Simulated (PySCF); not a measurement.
# A gas-phase reaction: CH12Ge4O4 + H4Si → Ge4H12O3Si + CH4O, part 2 of 2

PySCF 2.14.0. Atoms count from 0, parts from 1. Earlier steps stand in the parts before.

## (5) Energies of the species: r2SCAN-D4/jun-cc-pV(D+d)Z Ge:def2-SVP

The job: settings as JSON, then the geometry in Å.

```
{"job": {"kind": "react", "xc": "r2SCAN", "basis": {"default": "jun-cc-pV(D+d)Z", "Ge": "def2-SVP"}, "disp": "d4", "grid": 0, "scf": {"max_cycle": 70}}, "charge": 0, "multiplicity": 1}
-1 CH12Ge4O4 charge 0 multiplicity 1
C      0.044650     2.648950     2.234590
O      0.837500     2.098560     1.188990
Ge     0.468830     0.670750     0.317200
O      0.300660    -0.658850     1.403630
Ge    -0.430590    -2.241790     1.374730
O      1.785170     0.431020    -0.737190
Ge     2.094550    -0.615010    -2.102190
O     -1.010730     0.860140    -0.550670
Ge    -1.925020    -0.113780    -1.669960
H     -0.936910     2.949920     1.865110
H     -0.081060     1.935840     3.050980
H      0.586790     3.524770     2.592360
H     -1.897280    -2.095480     1.060470
H     -0.169300    -2.704820     2.773160
H      0.260610    -3.086540     0.334410
H      2.022020    -2.052520    -1.650700
H      1.068140    -0.342450    -3.173270
H      3.476830    -0.188840    -2.478270
H     -1.329460    -1.499620    -1.779300
H     -3.304240    -0.141970    -1.076490
H     -1.861170     0.621700    -2.977600

-1 H4Si charge 0 multiplicity 1
Si     0.000140    -0.000030     0.000090
H     -1.253860     0.455390     0.594790
H      1.111780     0.759630     0.566450
H     -0.043990     0.205660    -1.445620
H      0.185920    -1.420660     0.284290

+1 Ge4H12O3Si charge 0 multiplicity 1
Si    -1.000750     2.293150     2.276190
Ge    -0.309190     0.707310     0.704000
O     -1.665920     0.067340    -0.231010
Ge    -1.948530    -0.968760    -1.592830
O      0.484980    -0.675020     1.468260
Ge     1.118860    -2.230000     1.033890
O      0.840090     1.384980    -0.455470
Ge     1.850720     0.859310    -1.763630
H     -2.063270     1.729570     3.114060
H      0.131400     2.674590     3.125140
H     -1.509390     3.483600     1.588440
H     -0.987630    -2.132840    -1.588440
H     -3.365780    -1.411800    -1.378840
H     -1.792600    -0.145640    -2.842740
H      2.072280    -2.519850     2.155740
H     -0.025820    -3.206160     0.994020
H      1.820600    -2.165710    -0.300410
H      2.028970     2.114180    -2.566600
H      3.147750     0.369360    -1.178500
H      1.173230    -0.227600    -2.561300

+1 CH4O charge 0 multiplicity 1
C     -0.359320    -0.006750    -0.051430
O      0.959340    -0.495450    -0.055880
H     -0.467760     0.872420    -0.695780
H     -0.693260     0.249350     0.959900
H     -0.987390    -0.807140    -0.437970
H      1.548380     0.187580     0.281170
```

With the program's defaults for keys left out, this is: r2SCAN-D4/jun-cc-pV(D+d)Z Ge:def2-SVP reaction energy of separated species, gas phase.

What it wrote:

```text
species 1 (CH12Ge4O4)
final grid: 22664 points
cycle   1  E = -8652.6840888057  dE = -1.063e+00  |g| = 1.784e+00  |ddm| = 5.791e+00
cycle   2  E = -8650.4176789726  dE =  2.266e+00  |g| = 3.738e+00  |ddm| = 6.492e+00
cycle   3  E = -8653.1626678397  dE = -2.745e+00  |g| = 4.230e-01  |ddm| = 5.280e+00
cycle   4  E = -8653.1984142437  dE = -3.575e-02  |g| = 1.833e-01  |ddm| = 1.118e+00
cycle   5  E = -8653.2026243360  dE = -4.210e-03  |g| = 7.292e-02  |ddm| = 3.069e-01
cycle   6  E = -8653.2036490633  dE = -1.025e-03  |g| = 2.175e-02  |ddm| = 9.776e-02
cycle   7  E = -8653.2037417810  dE = -9.272e-05  |g| = 4.268e-03  |ddm| = 2.789e-02
cycle   8  E = -8653.2037440607  dE = -2.280e-06  |g| = 2.709e-03  |ddm| = 5.960e-03
cycle   9  E = -8653.2037454468  dE = -1.386e-06  |g| = 5.618e-04  |ddm| = 3.045e-03
cycle  10  E = -8653.2037455083  dE = -6.155e-08  |g| = 1.789e-04  |ddm| = 7.155e-04
cycle  11  E = -8653.2037455156  dE = -7.298e-09  |g| = 5.805e-05  |ddm| = 2.354e-04
cycle  12  E = -8653.2037455162  dE = -5.966e-10  |g| = 1.582e-05  |ddm| = 6.822e-05
converged SCF energy = -8653.2037455162

species 2 (H4Si)
final grid: 4104 points
cycle   1  E = -291.8670080846  dE = -2.291e-01  |g| = 8.437e-02  |ddm| = 1.436e+00
cycle   2  E = -291.8695041075  dE = -2.496e-03  |g| = 1.522e-02  |ddm| = 1.499e-01
cycle   3  E = -291.8695937539  dE = -8.965e-05  |g| = 9.109e-04  |ddm| = 2.051e-02
cycle   4  E = -291.8695940650  dE = -3.112e-07  |g| = 2.453e-04  |ddm| = 2.793e-03
cycle   5  E = -291.8695940887  dE = -2.370e-08  |g| = 5.201e-05  |ddm| = 3.726e-04
cycle   6  E = -291.8695940897  dE = -1.008e-09  |g| = 2.427e-06  |ddm| = 6.824e-05
cycle   7  E = -291.8695940897  dE = -2.274e-12  |g| = 7.160e-07  |ddm| = 4.692e-06
converged SCF energy = -291.8695940897

species 3 (Ge4H12O3Si)
final grid: 22120 points
cycle   1  E = -8828.9437567691  dE = -1.480e+00  |g| = 1.687e+00  |ddm| = 5.028e+00
cycle   2  E = -8826.5063856257  dE =  2.437e+00  |g| = 3.734e+00  |ddm| = 5.883e+00
cycle   3  E = -8829.3599646887  dE = -2.854e+00  |g| = 4.750e-01  |ddm| = 5.074e+00
cycle   4  E = -8829.4032305542  dE = -4.327e-02  |g| = 1.813e-01  |ddm| = 9.060e-01
cycle   5  E = -8829.4079722973  dE = -4.742e-03  |g| = 2.576e-02  |ddm| = 2.311e-01
cycle   6  E = -8829.4081182650  dE = -1.460e-04  |g| = 7.373e-03  |ddm| = 4.109e-02
cycle   7  E = -8829.4081236001  dE = -5.335e-06  |g| = 4.057e-03  |ddm| = 1.011e-02
cycle   8  E = -8829.4081266057  dE = -3.006e-06  |g| = 1.283e-03  |ddm| = 4.968e-03
cycle   9  E = -8829.4081269057  dE = -3.001e-07  |g| = 2.278e-04  |ddm| = 1.658e-03
cycle  10  E = -8829.4081269172  dE = -1.150e-08  |g| = 8.227e-05  |ddm| = 5.669e-04
cycle  11  E = -8829.4081269190  dE = -1.748e-09  |g| = 1.547e-05  |ddm| = 1.604e-04
cycle  12  E = -8829.4081269191  dE = -7.458e-11  |g| = 1.833e-06  |ddm| = 3.214e-05
converged SCF energy = -8829.4081269191

species 4 (CH4O)
final grid: 4656 points
cycle   1  E = -115.5891792070  dE =  8.493e-02  |g| = 6.265e-01  |ddm| = 2.033e+00
cycle   2  E = -115.4078252624  dE =  1.814e-01  |g| = 1.143e+00  |ddm| = 1.481e+00
cycle   3  E = -115.6653742214  dE = -2.575e-01  |g| = 6.942e-02  |ddm| = 1.013e+00
cycle   4  E = -115.6662229494  dE = -8.487e-04  |g| = 3.200e-02  |ddm| = 6.896e-02
cycle   5  E = -115.6664779721  dE = -2.550e-04  |g| = 6.035e-03  |ddm| = 2.959e-02
cycle   6  E = -115.6664861389  dE = -8.167e-06  |g| = 6.127e-04  |ddm| = 4.664e-03
cycle   7  E = -115.6664862149  dE = -7.606e-08  |g| = 1.313e-04  |ddm| = 5.439e-04
cycle   8  E = -115.6664862198  dE = -4.891e-09  |g| = 1.170e-05  |ddm| = 1.523e-04
cycle   9  E = -115.6664862198  dE = -3.305e-11  |g| = 2.368e-06  |ddm| = 1.728e-05
converged SCF energy = -115.6664862198

Reaction energy = -0.705 kcal/mol
```

It took 2.1 min on 1 thread of Arm Neoverse V1, shared host; peak memory 0.42 GiB.

It converged, yet the result is unsound: grid level 0 is too coarse.

## (6) Side by side

Energies in kcal/mol, with wall time:

```csv
run,reaction,time
PBE0-D3(BJ)/def2-SVP,2.23,87 s
B97-D3(BJ)/def2-SVP,2.55,2.5 min
```

## (7) Summary of results

The summary covers parts 1 to 2.

```
                                                quantity                                              value
                  reaction energy (PBE0-D3(BJ)/def2-SVP)                                      2.23 kcal/mol
                     ΔH, ΔG at 298 K (xTB thermal terms)                                +3.8, +1.4 kcal/mol
range of the reaction energy over the runs of this table                              2.23 to 2.55 kcal/mol
                                                    runs  4, of which 0 failed and 2 ended on unsound input
```

In words: The reaction is endothermic by 3.8 kcal/mol in the gas phase; dispersion gives -0.09, and xTB itself gave 2.78 for the electronic energy (xTB energies and thermal terms come from the earlier relaxation of each species, not shown). No barrier was sought. The reaction energy runs from 2.23 (PBE0-D3(BJ)/def2-SVP) to 2.55 kcal/mol (B97-D3(BJ)/def2-SVP).
